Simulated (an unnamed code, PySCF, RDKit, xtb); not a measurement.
# Isomers of C5H6ClNS, a sample narrowed down, part 2 of 2

Which of a sample of isomers of C5H6ClNS is the most stable in the gas at 298.15 K, and what are its properties? The sample is small against all isomers, and the most stable one of this formula need not be in it.

xtb, the unnamed code and PySCF; isolated molecules. Earlier steps stand in the parts before.

**11. c027b at CCSD(T)/def2-SVP**

The input, input.yaml:

```yaml
crystal:
  periodic: [false, false, false]
  atoms:
    - {symbol: C, position_ang: [-0.944085, -0.727332, -1.532743]}
    - {symbol: C, position_ang: [-1.221548, 0.405760, -2.498754]}
    - {symbol: C, position_ang: [-0.691397, 0.302100, -3.817984]}
    - {symbol: C, position_ang: [-1.951634, 1.523000, -2.159200]}
    - {symbol: C, position_ang: [-2.547543, 1.680141, -0.786995]}
    - {symbol: Cl, position_ang: [-1.315497, 2.249410, 0.418939]}
    - {symbol: "N", position_ang: [-0.263038, 0.228563, -4.912792]}
    - {symbol: S, position_ang: [-2.271791, 2.901726, -3.200866]}
    - {symbol: H, position_ang: [-0.780246, -0.343803, -0.507250]}
    - {symbol: H, position_ang: [-1.782110, -1.456963, -1.508629]}
    - {symbol: H, position_ang: [-0.037138, -1.282302, -1.837982]}
    - {symbol: H, position_ang: [-1.572226, 2.447928, -4.283589]}
    - {symbol: H, position_ang: [-2.941151, 0.718235, -0.409935]}
    - {symbol: H, position_ang: [-3.365284, 2.424588, -0.781634]}
basis:
  gaussian:
    orbitals: def2-SVP
correlation:
  method: ccsd_t
  frozen_orbitals: {C: 1, Cl: 5, S: 5, "N": 1, H: 0}
```

Launch:

```
dft run input.yaml --threads 2 --pin off --max-ram 5220MiB --events-out events.jsonl --progress --plain --runs-dir runs
```

The program printed, cut to the lines that bear on the results:

```text
Warning: RAYON_NUM_THREADS=2 ignored (pool sized by the plan → 2); use --threads N
Functional definition: HF
  name "HF"
[...]
1506 factors; integrals over basis functions are off by at most 1.2e-3 eV
[...]
mean field -30036.32067492 eV, -1103.8144254539 hartree, gradient 3.0e-6 eV, S^2 0.000000; 0 other end points of the search recorded, 0 dependent functions left out; unrestricted orbitals would lower it
16 core orbitals not correlated: weight in the atoms' cores, before any rotation towards them, 1.000 or more for the frozen orbitals, at most 0.000 for the correlated occupied ones
reference -30036.32067492 eV, -1103.8144254539 hartree; 22, 22 occupied and 112, 112 virtual orbitals, 1506 factors
second order -29.95167720 eV of doubles, -0.00000000 eV of singles
cycle   1  -30.42636450 eV  change   -4.7e-1 eV  update   1.4e-1
[...]
cycle  10  -31.56672093 eV  change    3.9e-5 eV  update   2.1e-5
perturbative correction -1.24864993 eV, -0.0458870387 hartree
Total energy: -30069.13604579 eV, -1105.0203680902 hartree
```

Wall time 72 s (2 threads of Arm Neoverse V2, shared host); peak memory 1.3 GiB.

For c243a, c027b, c869a, c020b, c302a the log finds that unrestricted Hartree-Fock orbitals lie lower, a sign to watch the closed-shell reference there.

**12. Putting it together**

Energies in kcal/mol from c243a; G adds the thermal terms to the CCSD(T)/def2-SVP + MP2/def2-TZVPP - MP2/def2-SVP energy. The columns left of the relaxed level are at the tight-binding geometries.

```
label                  SMILES     spin  GFN2-xTB  HF/STO-3G  r2SCAN-D4/def2-SVP  PBE-D3(BJ)/def2-SVP  HF/def2-SVP  MP2/def2-SVP  CCSD(T)/def2-SVP + MP2/def2-TZVPP - MP2/def2-SVP    G  share at equilibrium     T1
c243a       C/C(C#N)=C(\S)CCl  singlet       0.0        0.0                 0.0                  0.0          0.0           0.0                                               0.0  0.0                96.2 %  0.012
c027b       C/C(C#N)=C(/S)CCl  singlet       0.5        1.7                 2.4                  2.3          1.9           1.7                                               1.5  1.9                 3.8 %  0.012
c869a  C[C@@H](C#N)/C(S)=C/Cl  singlet       2.1        5.8                 7.1                  6.5          3.5           4.3                                               3.7  4.3                 0.1 %  0.012
c020b    C[C@@H](C#N)C(=S)CCl  singlet       3.8        7.1                 6.9                  7.2          1.7           1.6                                               3.5  6.0               < 0.1 %  0.014
c302a  C[C@@H](C#N)/C(S)=C\Cl  singlet       3.2        5.7                 9.5                  9.0          5.0           5.8                                               5.8  6.3               < 0.1 %  0.012
```

Lowest found: c243a, `C/C(C#N)=C(\S)CCl`, a singlet. Bond lengths: C1–C2 1.508 Å, C2–C3 1.430 Å, C2–C4 1.375 Å, C4–C5 1.503 Å, C5–Cl6 1.814 Å, C3–N7 1.177 Å, C4–S8 1.763 Å, C1–H9 1.111 Å, C1–H10 1.109 Å, C1–H11 1.107 Å, S8–H12 1.369 Å, C5–H13 1.108 Å, C5–H14 1.106 Å. Some angles: C1–C2–C3 117.1°, C1–C2–C4 123.6°, C3–C2–C4 119.3°, C2–C3–N7 178.0°, C2–C4–C5 121.9°, C2–C4–S8 120.0°, C5–C4–S8 117.9°, C4–C5–Cl6 112.7°, C2–C1–H9 111.2°, C2–C1–H10 110.3°.

```xyz
14

C    -0.8955    2.0328   -0.7777
C     0.1833    2.1241   -1.8278
C     1.0460    3.2640   -1.7783
C     0.3949    1.1620   -2.7872
C     1.5250    1.2579   -3.7734
Cl    0.9843    0.9973   -5.4857
N     1.7320    4.2175   -1.7073
S    -0.5879   -0.3013   -2.7986
H    -0.5192    1.5397    0.1440
H    -1.7504    1.4358   -1.1557
H    -1.2567    3.0391   -0.4914
H    -0.3101   -0.5801   -4.1096
H     2.2902    0.4820   -3.5740
H     1.9969    2.2570   -3.7316
```

**13. Density, orbitals and dipole (PBE0/def2-SVPD)**

The input, input.yaml:

```yaml
crystal:
  periodic: [false, false, false]
  atoms:
    - {symbol: C, position_ang: [-0.895503, 2.032845, -0.777738]}
    - {symbol: C, position_ang: [0.183315, 2.124087, -1.827819]}
    - {symbol: C, position_ang: [1.045964, 3.263956, -1.778308]}
    - {symbol: C, position_ang: [0.394887, 1.162014, -2.787190]}
    - {symbol: C, position_ang: [1.525013, 1.257889, -3.773438]}
    - {symbol: Cl, position_ang: [0.984330, 0.997277, -5.485660]}
    - {symbol: N, position_ang: [1.731983, 4.217513, -1.707339]}
    - {symbol: S, position_ang: [-0.587913, -0.301328, -2.798604]}
    - {symbol: H, position_ang: [-0.519161, 1.539700, 0.143974]}
    - {symbol: H, position_ang: [-1.750383, 1.435797, -1.155672]}
    - {symbol: H, position_ang: [-1.256719, 3.039129, -0.491441]}
    - {symbol: H, position_ang: [-0.310119, -0.580140, -4.109572]}
    - {symbol: H, position_ang: [2.290235, 0.481971, -3.573998]}
    - {symbol: H, position_ang: [1.996889, 2.256982, -3.731555]}
basis:
  gaussian:
    orbitals: def2-SVPD
hamiltonian:
  xc: pbe0
output: {forces: true, orbitals: {seedname: orbitals}}
```

Launch:

```
dft run input.yaml --threads 2 --pin off --max-ram 5220MiB --events-out events.jsonl --progress --plain --runs-dir runs
```

The program printed, cut to the lines that bear on the results:

```text
Warning: RAYON_NUM_THREADS=2 ignored (pool sized by the plan → 2); use --threads N
Functional definition: PBE0
  name "PBE0"
[...]
1965 factors; their error is unknown
[...]
mean field -30102.38724071 eV, -1106.2423269653 hartree, gradient 4.1e-5 eV, S^2 0.000000; 0 other end points of the search recorded, 0 dependent functions left out
[...]
reference -30102.38728922 eV, -1106.2423287480 hartree; 38, 38 occupied and 184, 184 virtual orbitals, 1965 factors
[...]
Atom 9 at    -1.750383     1.435797    -1.155672 Å, force     0.254174     0.198080     0.111417 eV/Å
Atom 10 at    -1.256719     3.039129    -0.491441 Å, force     0.107314    -0.283804    -0.108802 eV/Å
Atom 11 at    -0.310119    -0.580140    -4.109572 Å, force    -0.119278    -0.016606     0.347919 eV/Å
Atom 12 at     2.290235     0.481971    -3.573998 Å, force    -0.239369     0.208099    -0.082052 eV/Å
Atom 13 at     1.996889     2.256982    -3.731555 Å, force    -0.148475    -0.309493    -0.061464 eV/Å
Dipole moment:    -0.281713    -0.605173     0.099395 e Å
```

It took 14 s on 2 threads of Arm Neoverse V2, shared host; peak memory 0.86 GiB.

**14. Electronic excitations (TD-PBE0/def2-SVPD)**

An in-house driver calls PySCF's response routines at TD-PBE0/def2-SVPD; it has no typed input.

The program printed:

```text
coarse grid: 13464 points
cycle   1  E = -1106.0714896962  dE =  8.339e-01  |g| = 4.503e-01  |ddm| = 6.567e+00
cycle   2  E = -1105.8742537742  dE =  1.972e-01  |g| = 1.021e+00  |ddm| = 2.337e+00
cycle   3  E = -1106.1244806322  dE = -2.502e-01  |g| = 1.093e-01  |ddm| = 1.646e+00
cycle   4  E = -1106.1268205650  dE = -2.340e-03  |g| = 5.523e-02  |ddm| = 3.133e-01
cycle   5  E = -1106.1274533909  dE = -6.328e-04  |g| = 2.307e-02  |ddm| = 1.473e-01
cycle   6  E = -1106.1275858504  dE = -1.325e-04  |g| = 5.072e-03  |ddm| = 5.264e-02
cycle   7  E = -1106.1275922632  dE = -6.413e-06  |g| = 1.035e-03  |ddm| = 1.212e-02
final grid: 122760 points
cycle   8  E = -1106.2423809653  dE = -2.349e-05  |g| = 7.474e-03  |ddm| = 1.594e-01
cycle   9  E = -1106.2423684402  dE =  1.253e-05  |g| = 9.951e-03  |ddm| = 3.567e-02
cycle  10  E = -1106.2423961328  dE = -2.769e-05  |g| = 1.158e-03  |ddm| = 2.040e-02
cycle  11  E = -1106.2423964712  dE = -3.383e-07  |g| = 3.172e-04  |ddm| = 2.830e-03
cycle  12  E = -1106.2423964977  dE = -2.652e-08  |g| = 1.132e-04  |ddm| = 8.258e-04
cycle  13  E = -1106.2423965009  dE = -3.207e-09  |g| = 2.932e-05  |ddm| = 2.784e-04
cycle  14  E = -1106.2423965011  dE = -1.573e-10  |g| = 1.907e-05  |ddm| = 1.004e-04
converged SCF energy = -1106.2423965011

Static polarisability (au): isotropic 106.232, principal 71.765 106.082 140.851

Singlet excitations
state   eV       nm        f      main configurations
  1   4.6915    264.3   0.30462   H->L 0.93
  2   5.6039    221.2   0.01648   H->L+1 0.69, H->L+3 0.14, H->L+2 0.09
  3   5.8025    213.7   0.03513   H-1->L 0.59, H->L+2 0.20, H-4->L 0.09
  4   5.8798    210.9   0.00870   H->L+2 0.55, H-1->L 0.18, H->L+1 0.15
  5   5.9756    207.5   0.01945   H-2->L 0.87
  6   6.1849    200.5   0.02919   H->L+3 0.64, H-4->L 0.14, H->L+1 0.09
  7   6.2511    198.3   0.01115   H-4->L 0.60, H-3->L 0.14, H->L+3 0.10
  8   6.3828    194.2   0.07487   H-3->L 0.73

Triplet excitations (Tamm-Dancoff, eV): 2.9274 5.0767 5.2986
```

The roots found:

```
excited state  energy (eV)  strength
            1        4.691    0.3046
            2        5.604    0.0165
            3        5.803    0.0351
            4        5.880    0.0087
            5        5.976    0.0194
            6        6.185    0.0292
            7        6.251    0.0112
            8        6.383    0.0749
```

**15. NMR shieldings (GIAO PBE0/pcSseg-1)**

An in-house driver calls PySCF's response routines at GIAO PBE0/pcSseg-1; it has no typed input.

The program printed:

```text
coarse grid: 13464 points
cycle   1  E = -1106.4907423152  dE =  9.009e-01  |g| = 4.727e-01  |ddm| = 3.695e+00
cycle   2  E = -1106.2896605959  dE =  2.011e-01  |g| = 1.046e+00  |ddm| = 1.551e+00
cycle   3  E = -1106.5473810206  dE = -2.577e-01  |g| = 1.213e-01  |ddm| = 1.064e+00
cycle   4  E = -1106.5501742129  dE = -2.793e-03  |g| = 6.032e-02  |ddm| = 1.711e-01
cycle   5  E = -1106.5508956688  dE = -7.215e-04  |g| = 2.437e-02  |ddm| = 6.941e-02
cycle   6  E = -1106.5510394976  dE = -1.438e-04  |g| = 5.390e-03  |ddm| = 2.515e-02
cycle   7  E = -1106.5510463013  dE = -6.804e-06  |g| = 1.404e-03  |ddm| = 6.155e-03
final grid: 122760 points
cycle   8  E = -1106.5992769022  dE = -2.752e-05  |g| = 7.824e-03  |ddm| = 3.139e-02
cycle   9  E = -1106.5992652863  dE =  1.162e-05  |g| = 1.003e-02  |ddm| = 1.949e-02
cycle  10  E = -1106.5992912513  dE = -2.596e-05  |g| = 1.382e-03  |ddm| = 1.291e-02
cycle  11  E = -1106.5992916607  dE = -4.094e-07  |g| = 4.659e-04  |ddm| = 1.879e-03
cycle  12  E = -1106.5992917155  dE = -5.484e-08  |g| = 1.411e-04  |ddm| = 5.564e-04
cycle  13  E = -1106.5992917193  dE = -3.827e-09  |g| = 6.148e-05  |ddm| = 1.448e-04
cycle  14  E = -1106.5992917200  dE = -7.099e-10  |g| = 2.554e-05  |ddm| = 7.107e-05
converged SCF energy = -1106.5992917200

GIAO shielding tensors (ppm)
atom      isotropic    diamagn.    paramagn.     s11        s22        s33       span
  0 C      162.190     248.772     -86.582    149.181    154.114    183.274     34.093
  1 C       68.857     254.881    -186.024    -28.529     94.203    140.898    169.428
  2 C       60.014     257.689    -197.674    -62.992    -52.337    295.372    358.364
  3 C       19.801     261.011    -241.210    -88.975     20.198    128.181    217.156
  4 C      126.885     238.939    -112.054     98.387    134.935    147.332     48.945
  5 Cl     824.665    1142.004    -317.339    638.648    764.637   1070.710    432.061
  6 N      -73.624     339.663    -413.286   -233.129   -184.170    196.427    429.556
  7 S      509.431    1057.197    -547.766    264.214    580.221    683.858    419.645
  8 H       29.098      32.004      -2.905     25.296     26.328     35.670     10.373
  9 H       28.816      29.367      -0.551     23.741     30.321     32.386      8.645
 10 H       28.964      27.734       1.230     24.345     27.297     35.249     10.903
 11 H       25.964      28.638      -2.674     17.177     27.427     33.290     16.113
 12 H       27.006      25.513       1.493     21.927     26.270     32.823     10.896
 13 H       25.993      24.782       1.212     19.565     25.826     32.589     13.023
```

Isotropic shieldings, averaged over atoms that the bond graph makes equivalent (absolute, not shifts):

```
       atoms  shielding (ppm)
          C1            162.2
          C2             68.9
          C3             60.0
          C4             19.8
          C5            126.9
         Cl6            824.7
          N7            -73.6
          S8            509.4
H9, H10, H11            28.96
         H12            25.96
    H13, H14            26.50
```

**16. The cation at the same geometry (PBE0/def2-SVPD)**

Edit input.yaml of step 13 so:

```diff
@@ -9,3 +9,3 @@
     - {symbol: Cl, position_ang: [0.984330, 0.997277, -5.485660]}
-    - {symbol: N, position_ang: [1.731983, 4.217513, -1.707339]}
+    - {symbol: "N", position_ang: [1.731983, 4.217513, -1.707339]}
     - {symbol: S, position_ang: [-0.587913, -0.301328, -2.798604]}
@@ -18,6 +18,5 @@
 basis:
-  gaussian:
-    orbitals: def2-SVPD
-hamiltonian:
-  xc: pbe0
-output: {forces: true, orbitals: {seedname: orbitals}}
+  gaussian: {orbitals: def2-SVPD}
+total_charge: 1
+magnetization: {spin_polarized: true, initial_magnetization: 1}
+hamiltonian: {xc: {name: PBE0}}
```

Launch:

```
dft run input.yaml --threads 2 --pin off --max-ram 5220MiB --events-out events.jsonl --progress --plain --runs-dir runs
```

The program printed, cut to the lines that bear on the results:

```text
Warning: RAYON_NUM_THREADS=2 ignored (pool sized by the plan → 2); use --threads N
[... 2 set-up lines as earlier in the session ...]
[...]
1965 factors; their error is unknown
[...]
mean field -30093.39875586 eV, -1105.9120062397 hartree, gradient 7.3e-5 eV, S^2 0.770610; 0 other end points of the search recorded, 0 dependent functions left out
reference -30093.39880906 eV, -1105.9120081946 hartree; 38, 37 occupied and 184, 185 virtual orbitals, 1965 factors
Total energy: -30093.39880906 eV, -1105.9120081946 hartree
```

Run time: 22 s. Hardware: 2 threads of Arm Neoverse V2, shared host; peak memory 1.1 GiB.

Difference from the parent: 8.99 eV.

**17. The anion at the same geometry (PBE0/def2-SVPD)**

Edit input.yaml of step 16 so:

```diff
@@ -9,3 +9,3 @@
     - {symbol: Cl, position_ang: [0.984330, 0.997277, -5.485660]}
-    - {symbol: "N", position_ang: [1.731983, 4.217513, -1.707339]}
+    - {symbol: N, position_ang: [1.731983, 4.217513, -1.707339]}
     - {symbol: S, position_ang: [-0.587913, -0.301328, -2.798604]}
@@ -19,4 +19,5 @@
   gaussian: {orbitals: def2-SVPD}
-total_charge: 1
 magnetization: {spin_polarized: true, initial_magnetization: 1}
+total_charge: -1
+scf: {lower_state_search: "off"}
 hamiltonian: {xc: {name: PBE0}}
```

Launch:

```
dft run input.yaml --threads 2 --pin off --max-ram 5220MiB --events-out events.jsonl --progress --plain --runs-dir runs
```

The program printed, cut to the lines that bear on the results:

```text
Warning: RAYON_NUM_THREADS=2 ignored (pool sized by the plan → 2); use --threads N
[... 2 set-up lines as earlier in the session ...]
[...]
1965 factors; their error is unknown
[...]
mean field -30102.77070191 eV, -1106.2564189043 hartree, gradient 6.8e-6 eV, S^2 0.755309; 0 other end points of the search recorded, 0 dependent functions left out
reference -30102.77074741 eV, -1106.2564205765 hartree; 39, 38 occupied and 183, 184 virtual orbitals, 1965 factors
Total energy: -30102.77074741 eV, -1106.2564205765 hartree
Checks for a lower state left out: stability, starts, cluster_reference, orbital_swaps, neighbouring_geometries, increment
```

It took 15 s on 2 threads of Arm Neoverse V2, shared host; peak memory 0.96 GiB.

Parent less the species with the added electron: 0.38 eV.

**18. The triplet at the same geometry (PBE0/def2-SVPD)**

Edit input.yaml of step 17 so:

```diff
@@ -1 +1,3 @@
+basis:
+  gaussian: {orbitals: def2-SVPD}
 crystal:
@@ -17,7 +19,3 @@
     - {symbol: H, position_ang: [1.996889, 2.256982, -3.731555]}
-basis:
-  gaussian: {orbitals: def2-SVPD}
-magnetization: {spin_polarized: true, initial_magnetization: 1}
-total_charge: -1
-scf: {lower_state_search: "off"}
-hamiltonian: {xc: {name: PBE0}}
+hamiltonian: {xc: pbe0}
+magnetization: {spin_polarized: true, initial_magnetization: 2}
```

Launch:

```
dft run input.yaml --threads 2 --pin off --max-ram 5220MiB --events-out events.jsonl --progress --plain --runs-dir runs
```

The program printed, cut to the lines that bear on the results:

```text
Warning: RAYON_NUM_THREADS=2 ignored (pool sized by the plan → 2); use --threads N
[... 2 set-up lines as earlier in the session ...]
[...]
1965 factors; their error is unknown
[...]
mean field -30099.46993105 eV, -1106.1351178126 hartree, gradient 3.1e-5 eV, S^2 2.021612; 0 other end points of the search recorded, 0 dependent functions left out
reference -30099.46997936 eV, -1106.1351195880 hartree; 39, 37 occupied and 183, 185 virtual orbitals, 1965 factors
Total energy: -30099.46997936 eV, -1106.1351195880 hartree
```

Run time: 22 s. Hardware: 2 threads of Arm Neoverse V2, shared host; peak memory 1.1 GiB.

It lies 2.92 eV above the singlet.

**19. Results**

What follows sums up all 2 parts.

```
                                           quantity                                                                                                                   value
                             lowest structure found                                                                                              C/C(C#N)=C(\S)CCl, singlet
                                      next finalist                                                                    C/C(C#N)=C(/S)CCl, singlet, 1.9 kcal/mol higher in G
          share at equilibrium, among the finalists                                                                                                                  96.2 %
                                             funnel  13 starts, 13 minima at GFN2-xTB from these starts (14 with those found later), 11 screening runs, 5 relaxed, 5 ranked
                     dipole moment (PBE0/def2-SVPD)                                                                                                                  3.24 D
                       HOMO energy (PBE0/def2-SVPD)                                                                                                                -7.22 eV
                       LUMO energy (PBE0/def2-SVPD)                                                                                                                -2.02 eV
                     HOMO–LUMO gap (PBE0/def2-SVPD)                                                                                                                 5.20 eV
              lowest excitation (TD-PBE0/def2-SVPD)                                                                                                     4.69 eV (f = 0.305)
lowest triplet excitation, same level, Tamm-Dancoff                                                                                                                 2.93 eV
                         vertical ionisation energy                                                                                                                 8.99 eV
                         vertical electron affinity                                                                                                                 0.38 eV
                      vertical triplet less singlet                                                                                                                +2.92 eV
```

The lowest structure found is `C/C(C#N)=C(\S)CCl`. The next finalist is drawn with the same bonds. GFN2-xTB, HF/STO-3G, r2SCAN-D4/def2-SVP, PBE-D3(BJ)/def2-SVP, HF/def2-SVP and MP2/def2-SVP already put its bonding pattern lowest among the structures in one piece. 3 minima inside the window were never screened. The search is not exhaustive (a finite list of starts, one conformer a finalist), so a lower isomer can't be ruled out. Only 5 drawn patterns were tried, so whole families of isomers are missing, and the result ranks only the part of this sample that was screened.
